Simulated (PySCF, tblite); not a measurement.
# C2H7AsBO radical: geometry, infrared bands and EPR parameters

Aim: predict the infrared bands and EPR parameters of C2H7AsBO radical (`C[CH]OB[AsH2]`).

Computed with tblite 0.8.0 and PySCF 2.14.0, with density-fitted response routines of our own, on a single molecule in the gas phase. Atoms count from 0, in the outputs and in this text.

## (1) The molecule as given

12 atoms, charge 0, multiplicity 2; geometry from: force field or distance geometry start.

Bonds of the start (Å): C0–C1 1.52, C1–O2 1.41, O2–B3 1.46, B3–As4 2.05, C0–H5 1.12, C0–H6 1.12, C0–H7 1.11, C1–H8 1.10, B3–H9 1.17, As4–H10 1.56, As4–H11 1.56.

## (2) Relaxing the molecule with GFN2-xTB

The job: settings as JSON, then the geometry in Å.

```
{"job": {"kind": "relax", "xc": "GFN2-xTB", "basis": "xTB"}, "charge": 0, "multiplicity": 2}
C     -1.647300     0.456900     0.374000
C     -0.707300     0.297500    -0.807100
O     -0.001400    -0.919500    -0.679400
B      1.398900    -0.561600    -0.869200
As     2.563200    -0.150500     0.769200
H     -2.402100    -0.368000     0.382100
H     -2.190200     1.430700     0.277800
H     -1.079300     0.459100     1.331600
H     -1.268900     0.303300    -1.749700
H      1.881200    -0.606000    -1.932900
H      1.889900    -1.282600     1.604500
H      1.564300     0.940000     1.273000
```

Run with:

```
OMP_NUM_THREADS=1 python probes_run.py task.json out
```

One launch serves the whole session: the jobs run in the order shown.

Standard output:

```text
step      E/eV     max force
  0    -419.59522    2.333
  1    -419.78602    1.408
  2    -419.89142    0.879
  3    -419.91887    0.617
  4    -419.98243    0.803
  5    -420.11227    2.427
  6    -420.22442    1.861
  7    -420.32655    2.910
  8    -420.45270    0.961
  9    -420.51006    0.875
 10    -420.56245    0.790
 11    -420.62935    0.631
 12    -420.64499    0.544
 13    -420.66826    0.322
 14    -420.67896    0.400
 15    -420.69358    0.458
 16    -420.70980    0.380
 17    -420.72913    0.408
 18    -420.74808    0.378
 19    -420.76947    0.425
 20    -420.79379    0.517
 21    -420.82476    0.572
 22    -420.86056    0.551
 23    -420.89264    0.436
 24    -420.91734    0.373
 25    -420.93469    0.383
 26    -420.95213    0.462
 27    -420.96986    0.372
 28    -420.98683    0.415
 29    -421.00167    0.370
 30    -421.01386    0.304
 31    -421.02066    0.420
 32    -421.02882    0.416
 33    -421.03803    0.304
 34    -421.05281    0.285
 35    -421.05727    0.209
 36    -421.06237    0.167
 37    -421.06470    0.132
 38    -421.06668    0.129
 39    -421.06813    0.128
 40    -421.06970    0.121
 41    -421.07122    0.123
 42    -421.07263    0.130
 43    -421.07387    0.103
 44    -421.07519    0.105
 45    -421.07686    0.108
 46    -421.07895    0.105
 47    -421.08082    0.100
 48    -421.08211    0.080
 49    -421.08314    0.093
 50    -421.08430    0.109
 51    -421.08561    0.100
 52    -421.08666    0.071
 53    -421.08725    0.066
 54    -421.08763    0.052
 55    -421.08799    0.045
 56    -421.08836    0.044
 57    -421.08863    0.042
 58    -421.08884    0.041
 59    -421.08904    0.039
 60    -421.08926    0.036
 61    -421.08948    0.035
 62    -421.08964    0.033
 63    -421.08974    0.023
 64    -421.08980    0.022
 65    -421.08986    0.026
 66    -421.08990    0.021
 67    -421.08993    0.017
 68    -421.08996    0.016
 69    -421.08999    0.017
 70    -421.09001    0.018
 71    -421.09005    0.018
 72    -421.09009    0.022
 73    -421.09014    0.020
 74    -421.09020    0.024
 75    -421.09028    0.028
 76    -421.09042    0.033
 77    -421.09064    0.040
 78    -421.09094    0.054
 79    -421.09128    0.056
 80    -421.09162    0.048
 81    -421.09206    0.065
 82    -421.09273    0.082
 83    -421.09359    0.081
 84    -421.09432    0.110
 85    -421.09426    0.204
 86    -421.09607    0.113
 87    -421.09710    0.084
 88    -421.09885    0.119
 89    -421.10096    0.150
 90    -421.10203    0.203
 91    -421.10574    0.167
 92    -421.10738    0.253
 93    -421.11050    0.101
 94    -421.11281    0.251
 95    -421.11727    0.195
 96    -421.11945    0.074
 97    -421.12024    0.191
 98    -421.12139    0.094
 99    -421.12218    0.086
100    -421.12549    0.111
101    -421.12797    0.167
102    -421.13052    0.182
103    -421.13601    0.241
104    -421.14205    0.229
105    -421.14343    0.366
106    -421.14135    0.438
107    -421.15512    0.222
108    -421.15778    0.199
109    -421.16039    0.087
110    -421.16230    0.075
111    -421.16271    0.118
112    -421.16371    0.130
113    -421.16437    0.090
114    -421.16535    0.059
115    -421.16576    0.049
116    -421.16601    0.027
117    -421.16611    0.021
118    -421.16616    0.012
119    -421.16619    0.012
120    -421.16620    0.009
121    -421.16621    0.010
122    -421.16624    0.014
123    -421.16628    0.020
124    -421.16635    0.024
125    -421.16646    0.030
126    -421.16662    0.032
127    -421.16683    0.031
128    -421.16705    0.034
129    -421.16723    0.033
130    -421.16734    0.029
131    -421.16740    0.020
132    -421.16743    0.010
```

The steps of the relaxation: (not every step is listed)

```csv
step,energy from step 0 (eV),largest force (eV/Å)
0,0.0000,2.3333
1,-0.1908,1.4076
2,-0.2962,0.8795
3,-0.3237,0.6173
4,-0.3872,0.8029
5,-0.5171,2.4267
6,-0.6292,1.8610
7,-0.7313,2.9102
8,-0.8575,0.9610
19,-1.1743,0.4247
30,-1.4186,0.3040
41,-1.4760,0.1231
52,-1.4914,0.0713
63,-1.4945,0.0226
74,-1.4950,0.0237
85,-1.4990,0.2038
96,-1.5242,0.0743
107,-1.5599,0.2221
118,-1.5709,0.0121
127,-1.5716,0.0309
128,-1.5718,0.0344
129,-1.5720,0.0330
130,-1.5721,0.0291
131,-1.5722,0.0203
132,-1.5722,0.0100
```

Distances of close pairs at the start and the end, largest changes first:

```csv
bond,before (Å),after (Å),change (Å)
O2–B3,1.458,1.349,-0.109
C1–O2,1.413,1.324,-0.088
As4–H11,1.562,1.501,-0.061
As4–H10,1.560,1.505,-0.055
C0–C1,1.518,1.479,-0.039
B3–As4,2.052,2.016,-0.035
C0–H5,1.118,1.092,-0.026
C0–H7,1.113,1.087,-0.026
```

The end geometry stands in the next job.

## (3) Infrared spectrum with GFN2-xTB

The job: settings as JSON, then the geometry in Å.

```
{"job": {"kind": "ir", "xc": "GFN2-xTB", "basis": "xTB"}, "charge": 0, "multiplicity": 2}
C     -2.168887     0.603804     0.138588
C     -1.005880     0.042027    -0.581929
O      0.200060     0.128729    -0.041812
B      1.371437    -0.327268    -0.531216
As     2.976500     0.079217     0.619494
H     -2.977732    -0.126779     0.202108
H     -2.570473     1.480023    -0.379866
H     -1.871663     0.902930     1.140844
H     -1.115687    -0.442382    -1.543202
H      1.414389    -0.844456    -1.596163
H      3.492294    -1.334143     0.632939
H      2.256841    -0.162387     1.914189
```

Standard output:

```text
mode    cm-1     km/mol
  1      58.7      0.57
  2      91.8      0.39
  3     112.8      0.11
  4     139.2      1.14
  5     171.4      0.92
  6     257.7      1.44
  7     411.0      0.44
  8     489.5     28.75
  9     540.6      9.36
 10     590.5     16.06
 11     712.2     21.46
 12     753.9     28.35
 13     918.3     35.68
 14     994.7      1.03
 15     998.2    215.32
 16    1047.5     97.97
 17    1120.5     42.43
 18    1154.5     33.87
 19    1235.8     17.61
 20    1341.2     34.21
 21    1392.6     13.24
 22    1447.9      8.44
 23    1471.6      4.87
 24    1880.5    780.06
 25    1908.7    745.26
 26    2492.5    209.73
 27    2922.0     22.81
 28    2972.0     31.50
 29    3034.1     20.56
 30    3048.8     44.34
```

Which atoms move in the most intense modes:

```csv
cm⁻¹,km/mol,atoms
918,35.7,"C0 19 %, H5 17 %, O2 15 %, H7 13 %"
998,215.3,"H10 48 %, H11 48 %"
1048,98.0,"H9 72 %, B3 10 %"
1120,42.4,"C1 33 %, H7 25 %, C0 19 %"
1880,780.1,H10 98 %
1909,745.3,H11 98 %
2492,209.7,H9 93 %
3049,44.3,"H7 72 %, H8 21 %"
```

## (4) g tensor and hyperfine couplings: B3LYP/def2-TZVP-core+pcH-1

Settings changed since step 3:

```diff
@@ -1,2 +1,2 @@
-{"job": {"kind": "ir", "xc": "GFN2-xTB", "basis": "xTB"}, "charge": 0, "multiplicity": 2}
+{"job": {"kind": "epr", "basis": "pcH-1"}, "charge": 0, "multiplicity": 2}
 C     -2.168887     0.603804     0.138588
```

Level: UKS B3LYP, def2-TZVP-core on As, pcH-1 on B C H O, non-relativistic, mean-field spin-orbit, GIAO.

Standard output:

```text
UKS, coarse grid
  cycle   1  E = -2416.33303541  |g| = 1.40e+00
  cycle   2  E = -2416.24450284  |g| = 8.53e-01
  cycle   3  E = -2416.32621754  |g| = 5.64e-01
  cycle   4  E = -2416.42199811  |g| = 1.06e-01
  cycle   5  E = -2416.42462711  |g| = 2.61e-02
  cycle   6  E = -2416.42485926  |g| = 6.42e-03
  cycle   7  E = -2416.42488421  |g| = 2.15e-03
  cycle   8  E = -2416.42488616  |g| = 9.16e-04
UKS, final grid
  cycle   1  E = -2416.42488386  |g| = 1.05e-03
  cycle   2  E = -2416.42488354  |g| = 1.38e-03
  cycle   3  E = -2416.42488444  |g| = 1.08e-04
  cycle   4  E = -2416.42488445  |g| = 5.89e-05
  cycle   5  E = -2416.42488445  |g| = 2.82e-05
E = -2416.42488445 Eh   <S^2> = 0.7545 (exact 0.7500)
g shifts (ppm)      1          2          3
  rmc          -152       -152       -152
  gc             -3         32         30
  oz_so        -736        589       1260
  total        -891        469       1137
hyperfine (MHz)  atom isotope    a_iso     a_fc   dipolar eigenvalues
    0   13C     -33.15     -33.16     -2.07      0.74      1.32
    1   13C      91.16      91.29    -80.71    -78.12    158.84
    2   17O       1.89       1.85    -15.85      7.15      8.69
    3   11B      13.22      13.17     -9.90     -6.26     16.17
    4  75As      33.33      33.27     -5.71     -1.46      7.16
    5    1H      83.57      83.57     -4.67     -3.93      8.60
    6    1H     121.92     121.92     -5.04     -3.50      8.54
    7    1H       6.34       6.34     -4.44     -3.65      8.09
    8    1H     -62.97     -62.98    -35.74     -1.19     36.92
    9    1H      -9.52      -9.53     -3.15     -2.56      5.70
   10    1H      16.13      16.13     -1.09     -0.78      1.87
   11    1H       7.77       7.77     -1.39     -1.04      2.43
```

Run time: 2.4 min. Hardware: 1 thread of Arm Neoverse N1, shared host; peak memory 1.1 GiB.

Principal g values 2.00143, 2.00279, 2.00346; g(iso) = 2.00256, against 2.00232 for a free electron.

Mean a(iso) over the nuclei that a row names, and the largest dipolar term of the row (other rows stand at the frozen geometry):

```csv
nuclei,isotope,a(iso) (MHz),"a(iso) (G, at g = 2.0023)",largest dipolar term (MHz)
C1,13C,91.2,32.5,158.8
"H5, H6, H7",1H,70.6,25.2,8.6
H8,1H,-63.0,-22.5,36.9
As4,75As,33.3,11.9,7.2
C0,13C,-33.1,-11.8,-2.1
B3,11B,13.2,4.7,16.2
"H10, H11",1H,11.9,4.3,2.4
H9,1H,-9.5,-3.4,5.7
O2,17O,1.9,0.7,-15.8
```

Mulliken spin populations:

```csv
atom,value (e)
C0,-0.08
C1,0.90
O2,-0.01
B3,0.15
As4,-0.01
H5,0.03
H6,0.05
H7,0.00
H8,-0.04
H9,-0.01
H10,0.01
H11,0.00
```

In first order the couplings over 0.8 MHz of 1H, 75As, 11B give 768 distinct lines over 159.8 G, if the averaged nuclei exchange fast; the same motion can average rows kept apart here too.

Orbitals, density, ELF and potential are computed afterwards from the orbital file.

ELF in a plane through or near 8 of the atoms.

Ten even steps from ' ' (0.00) to '@' (1.00):
```
                                                        
                                                        
                                                        
              --++++--                                  
            ::%%@@@@@@==        **@@%%++                
            --@@@@@@@@==        @@@@@@@@::              
          ..--@@@@@@@@..  ..    @@@@@@@@--              
        ::----==%%%%++  ::**==  ##@@@@##::              
      ::++**==....==--  **%%##..--##----==..            
      --##@@##..::****::##**##==****==::**::            
      ==%%@@%%==**@@--..%%++%%==..%%**==++..            
      ::++##**::++**..==++**++--..++::....              
        ..::..  ::**%%##==....%%@@##..                  
                ::%%@@@@%%  ..@@@@@@==                  
                ==@@@@@@@@    @@@@@@++                  
                ++@@@@@@@@    ++@@%%::                  
                ..**%%%%==                              
                    ....                                
                                                        
                                                        
```
The map spans 12.7 Å across and 8.8 Å up, centred on the molecule. Atoms in the plane (x, y in Å): C0 (2.2, 0.4), C1 (1.0, -0.5), O2 (-0.2, 0.0), B3 (-1.3, -0.6), H7 (1.9, 1.4), H8 (1.1, -1.6), H9 (-1.4, -1.8), H11 (-2.4, 1.7).

On the surface of density 0.002 e/bohr³ the electrostatic potential runs from -0.74 V near As4 to 0.97 V near H8.

The spin density lies nearest to C1 59 %; B3 10 %; H8 9 %; O2 7 %.

## (5) Results

| quantity | value |
| --- | --- |
| strongest single infrared mode (GFN2-xTB) | 1880 cm⁻¹, 780 km/mol |
| zero-point energy (GFN2-xTB) | 51.1 kcal/mol |
| g(iso) (B3LYP) | 2.00256 |
| ⟨S²⟩ | 0.755 (exact 0.75) |
| largest a(iso) (averaged by class) | 13C on C1, 91.2 MHz |
| potential on the surface of density 0.002 e/bohr³, 1st and 99th percentile | -0.74 V and 0.97 V |

In words: Relaxing lowered the energy by 1.572 eV in 132 steps; the close pair that moved most is O2–B3, from 1.458 to 1.349 Å. All 30 modes are real, so the xTB geometry is a minimum. The strongest single mode, at 1880 cm⁻¹, moves mainly H10. Unscaled tight-binding wavenumbers are off by several per cent, some by more. Its intensities can rank the bands wrongly. C1 carries the largest spin population, 0.90 e. The isotropic g lies 0.2 ppt above the free-electron value. The hyperfine terms hold no scalar relativity, which the heavier nuclei need.
